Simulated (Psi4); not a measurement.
**UM06-L/def2-TZVPP (core potential) run of InHCl (SMILES [Cl][InH])**

What is the vertical doublet–quartet gap of InHCl at UM06-L/def2-TZVPP (core potential)? 

Program for the calculation: Psi4 1.11.

1 further run of the same task is left out (set aside as unsound or not needed).

## 1. The molecule

The species is InHCl (3 atoms), meant as a doublet with charge 0. As SMILES, `[Cl][InH]`. The shape is that of a PBE0-D4/def2-TZVP optimisation.

Bond lengths: Cl1–In2 2.365 Å, In2–H3 1.773 Å. Angles: Cl1–In2–H3 115.3°.

## 2. The energy at UM06-L/def2-TZVPP (core potential)

File job.py:

```python
import psi4

psi4.set_memory(1600000000)
psi4.set_num_threads(1)
psi4.set_output_file('run.log', False)

molecule = psi4.geometry("""
0 2
Cl    -3.11767016     0.74984333    -1.63914844
In     0.77384285     1.02498745     0.54065064
H      2.32322930    -1.89709606     1.07355341
units bohr
symmetry c1
""")

psi4.set_options({
    'basis': 'def2-TZVPP',
    'reference': 'uks',
    'puream': True,
    'e_convergence': 1e-09,
    'd_convergence': 1e-08,
    'scf_type': 'pk',
    'dft_radial_points': 99,
    'dft_spherical_points': 590,
    'maxiter': 200,
})

e, wfn = psi4.energy('m06-l', molecule=molecule, return_wfn=True)
psi4.oeprop(wfn, 'MULLIKEN_CHARGES', 'WIBERG_LOWDIN_INDICES', 'MAYER_INDICES', title='M06-L')
print(f'm06-l energy: {e:.10f} Eh')
```

Launch:

```sh
python job.py
```

run.log (excerpt; [...] marks lines left out):

```text
[...]
    !!!  WARNING: ECP capability is in beta. Please check occupations closely.  !!!
[...]
  Running in c1 symmetry.
[...]
  Nuclear repulsion =   88.717601216330223
[...]
  Multiplicity = 2
[...]
  Nalpha       = 20
  Nbeta        = 19
[...]
    Number of basis functions: 106
[...]
   @UKS iter   1:  -650.93080597566416   -7.01434e-01   6.17185e-03 ADIIS/DIIS
[...]
   @UKS iter  13:  -651.10047521514252   -1.02318e-11   9.96737e-09 DIIS
[...]
   @S^2 Observed:                7.542080721E-01
[...]
    Orbital Energies [Eh]
    ---------------------
    Alpha Occupied:
       1A   -101.141126     2A     -9.371084     3A     -7.076410
       4A     -7.072199     5A     -7.071855     6A     -4.601417
       7A     -3.023299     8A     -3.016237     9A     -3.013258
      10A     -0.768433    11A     -0.731843    12A     -0.730073
      13A     -0.727596    14A     -0.725287    15A     -0.707466
      16A     -0.395444    17A     -0.311480    18A     -0.281902
      19A     -0.278636    20A     -0.194004
    Alpha Virtual:
      21A     -0.088762    22A     -0.015030    23A      0.033079
      24A      0.058729    25A      0.061056    26A      0.080340
[...]
  @UKS Final Energy:  -651.10047521514252
   => Energetics <=
    Nuclear Repulsion Energy =             88.7176012163302232
    One-Electron Energy =               -1148.5567644792095052
    Two-Electron Energy =                 454.2719345726388838
    DFT Exchange-Correlation Energy =     -45.5332465249021183
    Empirical Dispersion Energy =           0.0000000000000000
    VV10 Nonlocal Energy =                  0.0000000000000000
    Total Energy =                       -651.1004752151425237
[...]
 Multipole Moments:
 ------------------------------------------------------------------------------------
     Multipole            Electronic (a.u.)      Nuclear  (a.u.)        Total (a.u.)
 ------------------------------------------------------------------------------------
 L = 1.  Multiply by 2.5417464519 to convert [e a0] to [Debye]
 Dipole X            :         35.4021183          -34.3160511            1.0860672
 Dipole Y            :          4.5820548           -4.3716373            0.2104176
 Dipole Z            :         -0.0000001            0.0000000           -0.0000001
 Magnitude           :                                                    1.1062629
[...]
  Mulliken Charges: (a.u.)
   Center  Symbol    Alpha    Beta     Spin     Total
       1    CL     8.78484  8.68285  0.10199 -0.46769
       2    IN    10.49858  9.88379  0.61479  0.61763
       3     H     0.71658  0.43336  0.28322 -0.14994
   Total alpha = 20.00000, Total beta = 19.00000, Total charge = -0.00000
  Mayer Bond Indices:
  Total Bond Index:
  Irrep: 1 Size: 3 x 3
[...]
```

The script printed:

```text
m06-l energy: -651.1004752151 Eh
```

Run time: 24 s. Hardware: 1 thread of Intel Xeon Platinum 8488C (Sapphire Rapids), shared host; peak memory 0.63 GiB.

## 3. The quartet: energy and forces at UM06-L/def2-TZVPP (core potential)

File run.py:

```python
import psi4

psi4.set_memory(1600000000)
psi4.set_num_threads(1)
psi4.set_output_file('run.log', False)

geom = psi4.geometry("""
0 4
Cl    -1.649800     0.396800    -0.867400
In     0.409500     0.542400     0.286100
H      1.229400    -1.003900     0.568100
units angstrom
symmetry c1
no_reorient
no_com
""")

psi4.set_options({
    'basis': 'def2-TZVPP',
    'reference': 'uks',
    'puream': True,
    'e_convergence': 1e-09,
    'd_convergence': 1e-08,
    'scf_type': 'pk',
    'dft_radial_points': 99,
    'dft_spherical_points': 590,
    'maxiter': 200,
})

energy_value, wavefunction = psi4.gradient('m06-l', return_wfn=True)
psi4.oeprop(wavefunction, 'WIBERG_LOWDIN_INDICES', 'LOWDIN_CHARGES', 'MAYER_INDICES', title='M06-L')
print('gradient / Eh bohr^-1')
print(energy_value.np.round(6))
print(f'energy = {wavefunction.energy():.10f} Eh')
for k, v in sorted(psi4.core.scalar_variables().items()):
    print(f'{k:45s} {v:18.10f}')
```

Launch:

```sh
python run.py
```

run.log (excerpt; [...] marks lines left out):

```text
[...]
    !!!  WARNING: ECP capability is in beta. Please check occupations closely.  !!!
[...]
  Running in c1 symmetry.
[...]
  Nuclear repulsion =   88.717601164286506
[...]
  Multiplicity = 4
[...]
  Nalpha       = 21
  Nbeta        = 18
[...]
    Number of basis functions: 106
[...]
   @UKS iter   1:  -650.62187468840727   -4.52626e-01   6.78522e-03 DIIS/ADIIS
[...]
   @UKS iter  20:  -650.90916386453318   -4.54747e-13   9.09858e-09 DIIS
[...]
   @S^2 Observed:                3.760218033E+00
[...]
  @UKS Final Energy:  -650.90916386453318
   => Energetics <=
    Nuclear Repulsion Energy =             88.7176011642865063
    One-Electron Energy =               -1147.2582882510139370
    Two-Electron Energy =                 453.0947238385523406
    DFT Exchange-Correlation Energy =     -45.4632006163580016
    Empirical Dispersion Energy =           0.0000000000000000
    VV10 Nonlocal Energy =                  0.0000000000000000
    Total Energy =                       -650.9091638645331841
[...]
 Multipole Moments:
 ------------------------------------------------------------------------------------
     Multipole            Electronic (a.u.)      Nuclear  (a.u.)        Total (a.u.)
 ------------------------------------------------------------------------------------
 L = 1.  Multiply by 2.5417464519 to convert [e a0] to [Debye]
 Dipole X            :         34.5803645          -34.4264636            0.1539009
 Dipole Y            :        -32.5395291           32.3749770           -0.1645522
 Dipole Z            :         15.5051284          -15.4383066            0.0668219
 Magnitude           :                                                    0.2350065
[...]
  -Total Gradient:
     Atom            X                  Y                   Z
    ------   -----------------  -----------------  -----------------
       1        0.019178116237     0.008467032216     0.011528189953
       2       -0.012911510164    -0.038040273676    -0.011334589513
       3       -0.006189359263     0.029505372173    -0.000158433855
[...]
```

On the terminal:

```text
gradient / Eh bohr^-1
[[ 0.019178  0.008467  0.011528]
 [-0.012912 -0.03804  -0.011335]
 [-0.006189  0.029505 -0.000158]]
energy = -650.9091638645 Eh
CURRENT ENERGY                                   -650.9091638645
CURRENT REFERENCE ENERGY                         -650.9091638645
DD SOLVATION ENERGY                                 0.0000000000
DFT FUNCTIONAL TOTAL ENERGY                      -650.9091638645
DFT TOTAL ENERGY                                 -650.9091638645
DFT VV10 ENERGY                                     0.0000000000
DFT XC ENERGY                                     -45.4632006164
GRID ELECTRONS ALPHA                               21.0000000533
GRID ELECTRONS BETA                                18.0000000039
GRID ELECTRONS TOTAL                               39.0000000572
NUCLEAR REPULSION ENERGY                           88.7176011643
ONE-ELECTRON ENERGY                             -1147.2582882510
PCM POLARIZATION ENERGY                             0.0000000000
PE ENERGY                                           0.0000000000
SCF ITERATION ENERGY                             -650.9091638645
SCF ITERATIONS                                     20.0000000000
SCF TOTAL ENERGY                                 -650.9091638645
TWO-ELECTRON ENERGY                               453.0947238386
XC GRID RADIAL POINTS                              99.0000000000
XC GRID SPHERICAL POINTS                          590.0000000000
XC GRID TOTAL POINTS                           167968.0000000000
```

Wall time 46 s (1 thread of Intel Xeon Platinum 8488C (Sapphire Rapids), shared host); peak memory 0.62 GiB.

## 4. Summary of results

Level: UM06-L/def2-TZVPP (core potential).

| quantity | value |
| --- | --- |
| doublet: total energy | -651.10048 Eh |
| doublet: dipole moment | 2.81 D |
| doublet: HOMO energy (highest over α and β) | -5.28 eV |
| doublet: LUMO energy (lowest over α and β) | -4.39 eV |
| doublet: ⟨S²⟩ | 0.754 |
| quartet: total energy | -650.90916 Eh |
| quartet: dipole moment | 0.60 D |
| quartet: HOMO energy (highest over α and β) | -2.95 eV |
| quartet: ⟨S²⟩ | 3.760 |
| quartet: largest force on an atom | 2.146 eV/Å |
| vertical energy of the quartet above the doublet | 5.206 eV |

What this shows: At this shape the quartet lies 5.21 eV (120 kcal/mol) above the doublet.
